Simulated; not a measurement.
# Zn2Mo: a trial structure relaxed, part 3 of 4

Where does Zn2Mo go from the start given, Cu2Sb type (P4/nmm, No. 129)?

DFT PBE, scalar-relativistic, plane waves, PAW. The steps go on from the part before.

### 4 The relaxation

input.yaml

```yaml
crystal:
  lattice:
    - [3.5684733374, 0.0, 0.0]
    - [0.0, 3.5684733374, 0.0]
    - [0.0, 0.0, 6.92440031]
  atoms:
    - { symbol: Zn, position: [0.0, 0.0, 0.0] }
    - { symbol: Zn, position: [0.5, 0.5, 0.0] }
    - { symbol: Zn, position: [0.0, 0.5, 0.2582519981] }
    - { symbol: Zn, position: [0.5, 0.0, 0.7417480019] }
    - { symbol: Mo, position: [0.0, 0.5, 0.6256107005] }
    - { symbol: Mo, position: [0.5, 0.0, 0.3743892995] }
basis:
  ecutwfc: 420
kpoints:
  mp_grid: { grid: [10, 10, 6] }
hamiltonian:
  xc: pbe
scf:
  occupations: { method: gaussian, width: 0.1 }
output:
  forces: true
  stress: true
  eigenvalues: true
relax:
  adjacent_minimum: "off"
  f_tol: 0.01
  max_steps: 80
  cell: { stress_tol: 0.05 }
```

The run is started by

```bash
dft run input.yaml --threads 1 --pin off --max-ram 2560MiB --backend cpu --events-out ev --progress --plain --runs-dir out
```

Standard output:

```text
Warning: RAYON_NUM_THREADS=1 ignored (pool sized by the plan → 1); use --threads N
Engine: dft, x86_64-unknown-linux-gnu
Pseudopotentials: kind: paw
Pseudopotential: Zn, paw, valence charge 12, recommended cutoff 420 eV (normal), Zn.paw
Pseudopotential: Mo, paw, valence charge 14, recommended cutoff 420 eV (normal), Mo.paw
Functional definition: PBE
  parameter kappa = 0.804
  parameter beta = 0.06672455060314922
  exchange = pbe_x(kappa = kappa, mu = beta*pi^2/3)
  correlation = pbe_c(beta = beta)
Crystal: 6 atoms, lattice volume = 88.175 Å³
Basis set: ecut = 420 eV, 1699 PW (Γ), exchange–correlation on 48×48×96 points (8 copies of the dense FFT grid, shifted against one another)
Bands: 46, of which v1, the nominal top of the filled ones, is band 38 counted from 1 (37 counted from 0)
Symmetry: 16 space group operations
Space group: P4/nmm (ITA 129), of the structure as read, at distance tolerance 4.5e-5 Å
k-points: 84 of 600
Non-local potential: Zn, projectors of the file, l = 0: 2, l = 1: 2, l = 2: 3, l = 3: 1
Non-local potential: Mo, projectors of the file, l = 0: 3, l = 1: 2, l = 2: 2, l = 3: 1
PAW form: soft (Blöchl's): semilocal exchange-correlation on the pseudo side does not see the compensation charge
PAW one-centre angular grid: Zn, 590 points (default); XC on 64 Gauss nodes
PAW one-centre angular grid: Mo, 590 points (default); XC on 64 Gauss nodes
Initial density: superposition of atomic densities (neutral atoms: chi_scale 0, normalization atom), corrected by the library's trained network
Initial wavefunctions: pseudopotential atomic-orbital guess
Functional: x = pbe(κ = 0.804, μ = 0.2195149727645171), c = pbe(β = 0.06672455060314922)
SCF iter   1: F=—  HF=-23186.806743 eV  |F-HF|=—  |Δ(HF+E_count)|=         —  Δρ=4.15e-3  dr2=1.63e-2  ethr=1.77e-3  ⟨swp⟩=5.9  Hψ=14269  notcnv=0
preconditioner: auto → Kerker (q_TF=auto, 2.662 Å⁻¹)  [metal: Δε(μ)=0.023 eV  Ē_g=8.434 eV  σ=0.100 eV  W_gap=0.13  n_scr=36 (ndim 8)  ℏωp=30.6 eV  f_vac=0.000  D(μ)=1.41/eV (n_scr^D=2)]
SCF iter   2: F=—  HF=-23186.805561 eV  |F-HF|=—  |Δ(HF+E_count)|=   1.18e-3  Δρ=2.08e-3  dr2=4.13e-3  ethr=2.14e-5  ⟨swp⟩=2.4  Hψ=7104  notcnv=0
SCF iter   3: F=—  HF=-23186.804889 eV  |F-HF|=—  |Δ(HF+E_count)|=   6.72e-4  Δρ=1.04e-3  dr2=8.39e-4  ethr=5.43e-6  ⟨swp⟩=2.0  Hψ=5904  notcnv=0
SCF iter   4: F=—  HF=-23186.804611 eV  |F-HF|=—  |Δ(HF+E_count)|=   2.78e-4  Δρ=2.55e-4  dr2=6.81e-5  ethr=1.10e-6  ⟨swp⟩=2.0  Hψ=6141  notcnv=0
SCF iter   5: F=—  HF=-23186.804703 eV  |F-HF|=—  |Δ(HF+E_count)|=   9.19e-5  Δρ=9.31e-5  dr2=8.14e-6  ethr=8.97e-8  ⟨swp⟩=2.0  Hψ=6126  notcnv=0
SCF iter   6: F=—  HF=-23186.804702 eV  |F-HF|=—  |Δ(HF+E_count)|=   1.05e-6  Δρ=4.78e-5  dr2=1.07e-6  ethr=1.07e-8  ⟨swp⟩=2.0  Hψ=6214  notcnv=0
SCF iter   7: F=—  HF=-23186.804701 eV  |F-HF|=—  |Δ(HF+E_count)|=   4.20e-7  Δρ=2.64e-5  dr2=6.06e-7  ethr=1.41e-9  ⟨swp⟩=2.0  Hψ=6143  notcnv=0
SCF iter   8: F=—  HF=-23186.804701 eV  |F-HF|=—  |Δ(HF+E_count)|=   2.31e-7  Δρ=8.47e-6  dr2=1.03e-7  ethr=7.98e-10  ⟨swp⟩=2.0  Hψ=5501  notcnv=0
SCF iter   9: F=-23186.804701 eV  HF=-23186.804701 eV  |F-HF|=1.21e-8  |Δ(HF+E_count)|=   2.40e-8  Δρ=2.49e-6  dr2=1.16e-8  ethr=1.32e-10  ⟨swp⟩=7.6  Hψ=14646  notcnv=0
SCF 1 converged in 9 iterations: F = -23186.804701 eV  dr2 = 1.16e-8
relax step   1: F+E_penalty+E_count = -23186.80470099 eV  Δ(F+E_penalty+E_count) = +0.000e0 eV  max|allowed force component| = 3.983e-2 eV/Å  Δτ_max = 0.0000 Å  P = -0.032 GPa  Ω = 88.175 Å³  (9 SCF iters, dr2 threshold 1.00e-7 eV, accepted)
Crystal: 6 atoms, lattice volume = 88.178 Å³
Initial density: handed on by an earlier stage of this run
Initial wavefunctions: those handed on with the density
iter 1 solved again at ethr=1.48e-7 eV; its pass at ethr=3.10e-3 eV (dr2=1.12e-4 eV) is discarded
SCF iter   1: F=—  HF=-23186.804736 eV  |F-HF|=—  |Δ(HF+E_count)|=         —  Δρ=4.83e-4  dr2=1.41e-4  ethr=1.48e-7  ⟨swp⟩=2.3  Hψ=13944  notcnv=0
preconditioner: auto → Kerker (q_TF=auto, 2.662 Å⁻¹)  [metal: Δε(μ)=0.015 eV  Ē_g=8.391 eV  σ=0.100 eV  W_gap=0.09  n_scr=36 (ndim 8)  ℏωp=30.6 eV  f_vac=0.000  D(μ)=1.40/eV (n_scr^D=2)]
SCF iter   2: F=—  HF=-23186.804713 eV  |F-HF|=—  |Δ(HF+E_count)|=   2.31e-5  Δρ=2.85e-4  dr2=4.73e-5  ethr=1.48e-7  ⟨swp⟩=1.4  Hψ=4179  notcnv=0
SCF iter   3: F=—  HF=-23186.804804 eV  |F-HF|=—  |Δ(HF+E_count)|=   9.13e-5  Δρ=5.19e-5  dr2=1.92e-6  ethr=6.23e-8  ⟨swp⟩=2.0  Hψ=6836  notcnv=0
SCF iter   4: F=—  HF=-23186.804804 eV  |F-HF|=—  |Δ(HF+E_count)|=   2.64e-7  Δρ=3.10e-5  dr2=5.43e-7  ethr=2.52e-9  ⟨swp⟩=2.0  Hψ=6254  notcnv=0
iter 5 did not close the SCF: its close was put off for the readings that it lacked (scf_convergence_deferred on its scf_iter line)
SCF iter   5: F=-23186.804803 eV  HF=-23186.804803 eV  |F-HF|=1.08e-7  |Δ(HF+E_count)|=   2.05e-7  Δρ=1.23e-5  dr2=1.02e-7  ethr=7.14e-10  ⟨swp⟩=2.0  Hψ=5613  notcnv=0
SCF iter   6: F=-23186.804803 eV  HF=-23186.804803 eV  |F-HF|=7.92e-9  |Δ(HF+E_count)|=   3.58e-8  Δρ=2.89e-6  dr2=6.01e-9  ethr=1.35e-10  ⟨swp⟩=2.2  Hψ=13778  notcnv=0
SCF 2 converged in 6 iterations: F = -23186.804803 eV  dr2 = 6.01e-9
relax step   2: F+E_penalty+E_count = -23186.80480336 eV  Δ(F+E_penalty+E_count) = -1.024e-4 eV  max|allowed force component| = 2.329e-2 eV/Å  Δτ_max = 0.0050 Å  P = +0.016 GPa  Ω = 88.178 Å³  energy of the carried Pulay correction = -1.721e-6 eV  (6 SCF iters, dr2 threshold 1.20e-7 eV, accepted)
Basis set: ecut = 420 eV, 1707 PW (Γ), exchange–correlation on 48×48×96 points (8 copies of the dense FFT grid, shifted against one another)
iter 1 solved again at ethr=8.64e-9 eV; its pass at ethr=3.10e-3 eV (dr2=6.57e-6 eV) is discarded
SCF iter   1: F=—  HF=-23186.804766 eV  |F-HF|=—  |Δ(HF+E_count)|=         —  Δρ=9.64e-5  dr2=7.87e-6  ethr=8.64e-9  ⟨swp⟩=2.3  Hψ=15653  notcnv=0
preconditioner: auto → Kerker (q_TF=auto, 2.662 Å⁻¹)  [metal: Δε(μ)=0.021 eV  Ē_g=8.390 eV  σ=0.100 eV  W_gap=0.12  n_scr=36 (ndim 8)  ℏωp=30.6 eV  f_vac=0.000  D(μ)=1.40/eV (n_scr^D=2)]
SCF iter   2: F=—  HF=-23186.804863 eV  |F-HF|=—  |Δ(HF+E_count)|=   9.65e-5  Δρ=5.24e-5  dr2=2.58e-6  ethr=8.64e-9  ⟨swp⟩=1.2  Hψ=3885  notcnv=0
SCF iter   3: F=—  HF=-23186.804863 eV  |F-HF|=—  |Δ(HF+E_count)|=   3.75e-7  Δρ=1.49e-5  dr2=2.05e-7  ethr=3.39e-9  ⟨swp⟩=2.8  Hψ=6920  notcnv=0
iter 4 did not close the SCF: its close was put off for the readings that it lacked (scf_convergence_deferred on its scf_iter line)
SCF iter   4: F=-23186.804862 eV  HF=-23186.804863 eV  |F-HF|=7.40e-8  |Δ(HF+E_count)|=   5.06e-8  Δρ=7.52e-6  dr2=6.37e-8  ethr=2.69e-10  ⟨swp⟩=2.0  Hψ=6269  notcnv=0
iter 5 did not close the SCF: its close was put off for the readings that it lacked (scf_convergence_deferred on its scf_iter line)
SCF iter   5: F=-23186.804862 eV  HF=-23186.804862 eV  |F-HF|=6.47e-9  |Δ(HF+E_count)|=   1.59e-8  Δρ=2.18e-6  dr2=7.13e-9  ethr=8.39e-11  ⟨swp⟩=2.6  Hψ=6526  notcnv=0
SCF iter   6: F=-23186.804862 eV  HF=-23186.804862 eV  |F-HF|=2.04e-10  |Δ(HF+E_count)|=   1.35e-9  Δρ=3.81e-7  dr2=2.60e-10  ethr=9.38e-12  ⟨swp⟩=1.9  Hψ=11352  notcnv=0
SCF 3 converged in 6 iterations: F = -23186.804862 eV  dr2 = 2.60e-10
relax step   3: F+E_penalty+E_count = -23186.80486249 eV  Δ(F+E_penalty+E_count) = -5.912e-5 eV  max|allowed force component| = 7.543e-3 eV/Å  Δτ_max = 0.0008 Å  P = +0.002 GPa  Ω = 88.175 Å³  energy of the carried Pulay correction = +2.999e-9 eV  (6 SCF iters, dr2 threshold 7.44e-8 eV, accepted)
Initial wavefunctions: pseudopotential atomic-orbital guess (no wavefunctions were taken with the density)
iter 1 solved again at ethr=1.93e-7 eV; its pass at ethr=3.10e-3 eV (dr2=1.47e-4 eV) is discarded
SCF iter   1: F=—  HF=-23186.804738 eV  |F-HF|=—  |Δ(HF+E_count)|=         —  Δρ=1.09e-4  dr2=2.17e-7  ethr=1.93e-7  ⟨swp⟩=3.0  Hψ=23430  notcnv=0
SCF iter   2: F=—  HF=-23186.804858 eV  |F-HF|=—  |Δ(HF+E_count)|=   1.20e-4  Δρ=5.55e-5  dr2=5.61e-8  ethr=2.85e-10  ⟨swp⟩=2.1  Hψ=6836  notcnv=0
SCF iter   3: F=—  HF=-23186.804865 eV  |F-HF|=—  |Δ(HF+E_count)|=   7.06e-6  Δρ=1.71e-6  dr2=1.19e-9  ethr=7.38e-11  ⟨swp⟩=1.0  Hψ=3864  notcnv=0
iter 4 did not close the SCF: its close was put off for the readings that it lacked (scf_convergence_deferred on its scf_iter line)
SCF iter   4: F=-23186.804865 eV  HF=-23186.804865 eV  |F-HF|=2.18e-11  |Δ(HF+E_count)|=  3.49e-10  Δρ=1.94e-7  dr2=1.55e-11  ethr=1.57e-12  ⟨swp⟩=2.0  Hψ=6276  notcnv=0
iter 5 did not close the SCF: its close was put off for the readings that it lacked (scf_convergence_deferred on its scf_iter line)
SCF iter   5: F=-23186.804865 eV  HF=-23186.804865 eV  |F-HF|=7.28e-12  |Δ(HF+E_count)|=  2.91e-11  Δρ=1.03e-7  dr2=7.43e-12  ethr=1.00e-12  ⟨swp⟩=1.0  Hψ=3864  notcnv=0
iter 6 did not close the SCF: its close was put off for the readings that it lacked (scf_convergence_deferred on its scf_iter line)
SCF iter   6: F=-23186.804865 eV  HF=-23186.804865 eV  |F-HF|=3.64e-12  |Δ(HF+E_count)|=    0.00e0  Δρ=3.03e-8  dr2=9.48e-13  ethr=1.00e-12  ⟨swp⟩=1.0  Hψ=3864  notcnv=0
iter 7 did not close the SCF: its close was put off for the readings that it lacked (scf_convergence_deferred on its scf_iter line)
SCF iter   7: F=-23186.804865 eV  HF=-23186.804865 eV  |F-HF|=7.28e-12  |Δ(HF+E_count)|=    0.00e0  Δρ=3.05e-8  dr2=5.14e-13  ethr=1.00e-12  ⟨swp⟩=1.0  Hψ=3864  notcnv=0
SCF iter   8: F=-23186.804865 eV  HF=-23186.804865 eV  |F-HF|=0.00e0  |Δ(HF+E_count)|=    0.00e0  Δρ=1.36e-8  dr2=8.10e-14  ethr=1.00e-12  ⟨swp⟩=2.0  Hψ=10169  notcnv=0
SCF 4 converged in 8 iterations: F = -23186.804865 eV  dr2 = 8.10e-14
relax step   4: F+E_penalty+E_count = -23186.80486523 eV  Δ(F+E_penalty+E_count) = -2.744e-6 eV  max|allowed force component| = 7.541e-3 eV/Å  Δτ_max = 0.0000 Å  P = +0.002 GPa  Ω = 88.175 Å³  stress off target by 1.99e-2 GPa  SCF on the basis re-selected at this cell (its energy is not comparable with the rows above)  (8 SCF iters)
basis re-selected at this cell: Δ(F+E_penalty+E_count) = -2.744e-6 eV, ΔP = +0.000 GPa vs the last step (what re-selecting the basis moved, of the pressure what is left beyond the Pulay correction that the steps carried, after the strain that the cell walked since its last selection, with what the two solves' SCF thresholds leave and, on support functions, any second-order correction that the steps lacked; it is no measure of the basis error at this ecutwfc). This SCF's stress stands 1.99e-2 GPa from its target on what of the cell is left free (relax.cell.stress_tol is 5.00e-2 GPa) and its largest allowed force component is 7.54e-3 eV/Å (relax.f_tol is 1.00e-2 eV/Å): within both
SCF converged after 8 iterations
Free energy (F): -23186.804865 eV
Harris-Foulkes:  -23186.804865 eV  (|F-HF|=0.00e0)
Internal energy: -23186.797844 eV  (E = F + TS)
E sigma→0 (E₀):  -23186.801355 eV
Entropy (-TS):   -0.007021 eV (-1.170 meV/atom)
Fermi energy:    15.016008 eV
--- Per-component energies (eV) ---
  E_band       = 107.473964
  E_kinetic    = 1404.129116
  E_local      = -7657.686795  (includes V_loc(G=0)·N_el)
  E_nonlocal   = 2720.241412
  E_hartree    = 3074.579245
  E_xc         = -920.194576
  E_vxc        = -671.574930  (∫ρ·V_xc dr)
  E_paw        = -13691.571043  (= ΣΔE_a)
  E_vpaw       = -1836.791993  (= ΣTr[D̂ρ^β])
  E_aug_tail   = -0.001348  (compensation charges beyond the density's cutoff)
  E_ewald      = -8116.293854
  E_smearing   = -0.007021  (= −TS)
  E_closure    = 0.000000  (closes the sum)
  Σ components = -23186.804865   (vs F -23186.804865, Δ=0.00e0)
--- Forces (eV/Å), atoms counted from 1 ---
  atom   1  Zn     0.00000000     0.00000000     0.00000000
  atom   2  Zn    -0.00000000     0.00000000     0.00000000
  atom   3  Zn     0.00000000     0.00000000    -0.00754091
  atom   4  Zn    -0.00000000     0.00000000     0.00754091
  atom   5  Mo     0.00000000     0.00000000     0.00098658
  atom   6  Mo    -0.00000000     0.00000000    -0.00098658
  max |Σ_I F_I| component: 5.55e-17 eV/Å
--- Stress (GPa, compression-positive) ---
       -0.006933      -0.000000       0.000000
       -0.000000      -0.006933      -0.000000
        0.000000      -0.000000       0.019872
  P = ⅓ Tr σ = 0.0020 GPa (0.020 kbar)
--- Band table (eV; the first three rows and the last of 84) ---
  k-point 0: bands = ["-46.1610", "-46.1053", "-20.2550", "-20.2550", "-20.2548", "-20.0981", "-20.0818", "-20.0818", "4.6751", "6.2268", "6.4169", "6.6012", "6.7314", "6.7314", "6.9461", "7.3366", "7.3366", "7.4193", "7.4951", "7.6127", "7.6336", "7.7860", "7.9034", "7.9368", "7.9368", "8.0389", "8.0389", "8.0803", "8.2202", "8.6327", "9.7590", "12.1529", "12.5618", "13.9961", "13.9961", "14.5898", "14.7118", "15.0995", "15.0995", "15.8754", "16.3875", "16.4645", "16.4645", "19.9392", "20.2484", "20.4096"]
  k-point 1: bands = ["-46.1610", "-46.1053", "-20.2551", "-20.2551", "-20.2547", "-20.0982", "-20.0818", "-20.0818", "4.7269", "6.2312", "6.4174", "6.6148", "6.7254", "6.7254", "6.9601", "7.3396", "7.3396", "7.3990", "7.4375", "7.5941", "7.6515", "7.7813", "7.9017", "7.9440", "7.9440", "8.0401", "8.0401", "8.0874", "8.2202", "8.3042", "10.0813", "12.2710", "12.5581", "14.0151", "14.0151", "14.5914", "14.7116", "14.8613", "14.8613", "15.8937", "16.3878", "16.8577", "16.8577", "19.3457", "20.0061", "21.1201"]
  k-point 2: bands = ["-46.1610", "-46.1053", "-20.2551", "-20.2551", "-20.2546", "-20.0984", "-20.0818", "-20.0818", "4.8434", "6.2382", "6.4185", "6.6608", "6.7138", "6.7138", "6.9924", "7.2302", "7.3451", "7.3451", "7.3547", "7.5748", "7.6698", "7.7737", "7.8990", "7.9507", "7.9599", "7.9599", "8.0413", "8.0413", "8.1004", "8.2202", "10.4512", "12.5507", "12.5645", "14.0844", "14.0844", "14.4993", "14.4993", "14.5949", "14.7114", "15.9652", "16.3884", "17.6497", "17.6497", "18.4295", "20.1539", "20.1605"]
  k-point 83: bands = ["-46.1260", "-46.1260", "-20.3482", "-20.3482", "-20.1643", "-20.1643", "-20.1109", "-20.1109", "6.4848", "6.4848", "6.5313", "6.5313", "7.2151", "7.2151", "7.2210", "7.2210", "7.5116", "7.5116", "7.5284", "7.5284", "7.7392", "7.7392", "7.7688", "7.7688", "7.9715", "7.9715", "8.0979", "8.0979", "10.0492", "10.0492", "11.4527", "11.4527", "11.7031", "11.7031", "12.6727", "12.6727", "13.7823", "13.7823", "16.0500", "16.0500", "16.2291", "16.2291", "16.7288", "16.7288", "19.4501", "19.4501"]
--- Relaxed structure (3 steps of the walk, 3 accepted, 1 SCFs on fresh bases) ---
  F+E_penalty+E_count = -23186.80486523 eV   max|allowed force component| = 7.541e-3 eV/Å   (the final SCF, on the basis selected at the relaxed cell)
  cell:  # Å, volume = 88.1753 Å³
    - [3.5681021037454728, 1.2063239372285868e-35, 0.0]
    - [1.085691543505728e-35, 3.5681021037454728, 0.0]
    - [0.0, 0.0, 6.925840905406441]
  atoms:
    - { symbol: Zn, position: [-5.79763350271971e-37, 8.784293185938957e-39, 0.0] }
    - { symbol: Zn, position: [0.49999999999999994, 0.49999999999999994, 0.0] }
    - { symbol: Zn, position: [1.5811727734690133e-37, 0.49999999999999994, 0.2580522631478712] }
    - { symbol: Zn, position: [0.49999999999999994, 8.784293185938926e-38, 0.7419477368521288] }
    - { symbol: Mo, position: [5.797633502719711e-37, 0.49999999999999994, 0.6250050017557657] }
    - { symbol: Mo, position: [0.49999999999999994, 8.784293185938592e-39, 0.37499499824423443] }
```

Run time: 90 s. Hardware: 1 thread of Intel Xeon Platinum 8375C at 2.90GHz (Ice Lake), shared host; peak memory 0.59 GiB.

The steps of the relaxation:

```
step  energy from step 1 (eV/cell)  largest force component (eV/Å)  pressure (GPa)  volume (Å³)
   1                        0.0000                          0.0398           -0.03        88.18
   2                       -0.0001                          0.0233            0.02        88.18
   3                       -0.0002                          0.0075            0.00        88.18
   4                       -0.0002                          0.0075            0.00        88.18
```

Step 1 is the start. Step 4 repeats the geometry before it on a plane-wave basis chosen anew for that cell, so its energy need not be comparable with the rows above.

|  | before | after | change |
| --- | --- | --- | --- |
| a (Å) | 3.568 | 3.568 | 0.0 % |
| b (Å) | 3.568 | 3.568 | 0.0 % |
| c (Å) | 6.924 | 6.926 | 0.0 % |
| volume (Å³/atom) | 14.70 | 14.70 | 0.0 % |
| shortest distance (Å) | 2.523 | 2.523 | 0.0 % |
| space group (0.01 Å) | P4/nmm | P4/nmm | same |

Forces and stress were held to the start's 16 operations: a distortion of lower symmetry was not tested.

[end of part 3 of 4]
